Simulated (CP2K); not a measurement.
**WNF3 (SMILES [N]#[W]([F])([F])[F]): IPEA1-xTB**

What is the energy change on altering one bond length of WNF3 at IPEA1-xTB? 

The results are computed with CP2K 2026.2.

2 further runs of the same task are left out: 1 that didn't finish, 1 set aside as unsound or not needed.

### Step 1. The structure to begin with

The species is WNF3 (5 atoms), meant as a singlet with charge 0. SMILES: `[N]#[W]([F])([F])[F]`. Geometry: a GFN2-xTB relaxation, a rough one for these elements and not checked as a minimum.

Bond lengths: W1–N2 1.778 Å, W1–F3 1.869 Å, W1–F4 1.869 Å, W1–F5 1.869 Å. Angles: N2–W1–F3 114.3°, N2–W1–F4 103.6°, N2–W1–F5 114.3°, F3–W1–F4 84.1°, F3–W1–F5 131.3°, F4–W1–F5 84.0°.

### Step 2. The energy at IPEA1-xTB

Contents of molecule.pdb:

```
HETATM    1 W    MOL A   1       0.177  -0.305   0.117  1.00  0.00           W
HETATM    2 N    MOL A   1      -0.011   0.020   1.855  1.00  0.00           N
HETATM    3 F    MOL A   1       1.725   0.419  -0.639  1.00  0.00           F
HETATM    4 F    MOL A   1      -0.667   1.151  -0.695  1.00  0.00           F
HETATM    5 F    MOL A   1      -1.223  -1.286  -0.638  1.00  0.00           F
END
```

Contents of qs.inp:

```
&GLOBAL
  PROJECT qs
  RUN_TYPE ENERGY
  PRINT_LEVEL MEDIUM
&END GLOBAL

&FORCE_EVAL
  METHOD QS
  &DFT
    &QS
      METHOD XTB
      EPS_DEFAULT 1.0E-10
      &XTB
        GFN_TYPE TBLITE
        &TBLITE
          METHOD IPEA1
        &END TBLITE
        CHECK_ATOMIC_CHARGES F
      &END XTB
    &END QS
    &POISSON
      PERIODIC NONE
      POISSON_SOLVER ANALYTIC
    &END POISSON
    &SCF
      SCF_GUESS ATOMIC
      EPS_SCF 1.0E-06
      MAX_SCF 150
      ADDED_MOS 4
      &DIAGONALIZATION
        ALGORITHM STANDARD
      &END DIAGONALIZATION
      &MIXING
        METHOD DIRECT_P_MIXING
        ALPHA 0.4
      &END MIXING
      &SMEAR ON
        METHOD FERMI_DIRAC
        ELECTRONIC_TEMPERATURE [K] 300
      &END SMEAR
    &END SCF
    &PRINT
      &MOMENTS
        PERIODIC F
        REFERENCE COM
        MAX_MOMENT 1
      &END MOMENTS
      &MO ON
        ENERGIES T
        OCCUPATION_NUMBERS T
        NDIGITS 6
        &EACH
          QS_SCF 0
        &END EACH
        ADD_LAST NUMERIC
      &END MO
      &HIRSHFELD OFF
      &END HIRSHFELD
    &END PRINT
  &END DFT
  &SUBSYS
    &CELL
      ABC 18.9 18.4 18.6
      PERIODIC NONE
    &END CELL
    &TOPOLOGY
      COORD_FILE_NAME molecule.pdb
      COORD_FILE_FORMAT PDB
      CONN_FILE_FORMAT OFF
      &CENTER_COORDINATES
      &END CENTER_COORDINATES
    &END TOPOLOGY
  &END SUBSYS
&END FORCE_EVAL
```

On the command line:

```bash
OMP_NUM_THREADS=1 cp2k.psmp -i qs.inp -o qs.out
```

What it wrote:

```text
CP2K| version string:                                       CP2K version 2026.2
[...]
 GLOBAL| Method name                                                        CP2K
[...]
 GLOBAL| Run type                                                         ENERGY
[...]
                             - Atoms:                                          5
[...]
                             - Spherical basis functions:                     29
[...]
 Number of electrons:                                                         32
[...]
  *** SCF run converged in    20 steps ***
[...]
  Fermi energy:                                                -0.42028886570881
[...]
 TB_DIPOLE| Moment [Debye]          0.83278561      -1.43510204      -0.27866767
 TB_DIPOLE| Derivative [a.u.]       0.00000000       0.00000000       0.00000000
[...]
 ENERGY| Total FORCE_EVAL ( QS ) energy [hartree]            -22.290059638743895
[...]
```

It took 0.4 s on 1 thread of Arm Neoverse N1, shared host; peak memory 0.14 GiB.

### Step 3. The distorted shape at the same level

Contents of molecule.pdb:

```
HETATM    1 W    MOL A   1       1.021  -1.760   0.929  1.00  0.00           W
HETATM    2 N    MOL A   1       0.833  -1.436   2.667  1.00  0.00           N
HETATM    3 F    MOL A   1       2.569  -1.036   0.173  1.00  0.00           F
HETATM    4 F    MOL A   1      -0.667   1.151  -0.695  1.00  0.00           F
HETATM    5 F    MOL A   1      -0.379  -2.741   0.174  1.00  0.00           F
END
```

Contents of molecule.inp:

```
&GLOBAL
 PROJECT_NAME molecule
 RUN_TYPE ENERGY
 PRINT_LEVEL MEDIUM
&END

&FORCE_EVAL
 METHOD Quickstep
 &DFT
  CHARGE 0
  MULTIPLICITY 1
  # Quickstep
  &QS
   METHOD XTB
   EPS_DEFAULT 1.0E-10
   &XTB
    GFN_TYPE TBLITE
    &TBLITE
     METHOD IPEA1
    &END
    CHECK_ATOMIC_CHARGES F
   &END
  &END
  # isolated system
  &POISSON
   PERIODIC NONE
   POISSON_SOLVER ANALYTIC
  &END
  # self-consistent field
  &SCF
   SCF_GUESS ATOMIC
   EPS_SCF 1.0E-06
   MAX_SCF 150
   ADDED_MOS 4
   &DIAGONALIZATION
    ALGORITHM STANDARD
   &END
   &MIXING
    METHOD DIRECT_P_MIXING
    ALPHA 0.4
   &END
   &SMEAR ON
    METHOD FERMI_DIRAC
    ELECTRONIC_TEMPERATURE [K] 300
   &END
  &END
  # extra output
  &PRINT
   &MOMENTS
    PERIODIC F
    REFERENCE COM
    MAX_MOMENT 1
   &END
   &MO ON
    ENERGIES T
    OCCUPATION_NUMBERS T
    NDIGITS 6
    &EACH
     QS_SCF 0
    &END
    ADD_LAST NUMERIC
   &END
   &HIRSHFELD OFF
   &END
  &END
 &END
 &SUBSYS
  &CELL
   ABC [angstrom] 19.2 19.9 19.4
   PERIODIC NONE
  &END
  &TOPOLOGY
   COORD_FILE_NAME molecule.pdb
   COORD_FILE_FORMAT PDB
   CONN_FILE_FORMAT OFF
   &CENTER_COORDINATES
   &END
  &END
 &END
&END
```

On the command line:

```bash
OMP_NUM_THREADS=1 cp2k.psmp -i molecule.inp -o molecule.out
```

What it wrote:

```text
CP2K| version string:                                       CP2K version 2026.2
[...]
 GLOBAL| Method name                                                        CP2K
[...]
 GLOBAL| Run type                                                         ENERGY
[...]
                             - Atoms:                                          5
[...]
                             - Spherical basis functions:                     29
[...]
 Number of electrons:                                                         32
[...]
  *** SCF run converged in    82 steps ***
[...]
  Fermi energy:                                                -0.46273466369810
[...]
 TB_DIPOLE| Moment [Debye]          3.36157337      -5.79675071       2.44786831
 TB_DIPOLE| Derivative [a.u.]       0.00000000       0.00000000       0.00000000
[...]
 ENERGY| Total FORCE_EVAL ( QS ) energy [hartree]            -22.073309031055992
[...]
```

Run time: 0.52 s. Hardware: 1 thread of Arm Neoverse N1, shared host; peak memory 0.14 GiB.

### Step 4. What came out

At IPEA1-xTB:

| quantity | value |
| --- | --- |
| first shape: total energy | -22.29006 Eh |
| first shape: dipole moment (from atomic charges alone) | 1.68 D |
| first shape: HOMO energy | -13.18 eV |
| first shape: LUMO energy | -10.56 eV |
| first shape: HOMO–LUMO gap | 2.62 eV |
| distorted shape: total energy | -22.07331 Eh |
| distorted shape: dipole moment (from atomic charges alone) | 7.13 D |
| distorted shape: HOMO energy | -12.76 eV |
| distorted shape: LUMO energy | -12.44 eV |
| distorted shape: HOMO–LUMO gap | 0.31 eV |
| energy change with the W1–F4 bond stretched from 1.869 to 3.736 Å | 5.898 eV |

**Reading.** One bond (distorted shape) is far stretched, which a spin-restricted single reference describes badly. With the W1–F4 bond stretched from 1.869 to 3.736 Å the energy rises by 5.90 eV (136 kcal/mol). The first shape isn't relaxed at this level, so the change isn't measured from a minimum. A restricted reference can't describe the breaking bond well at this length. The dipole (first shape) comes from point charges on the atoms alone, without atomic dipoles, so it is partial. The dipole (distorted shape) comes from point charges on the atoms alone, without atomic dipoles, so it is partial.
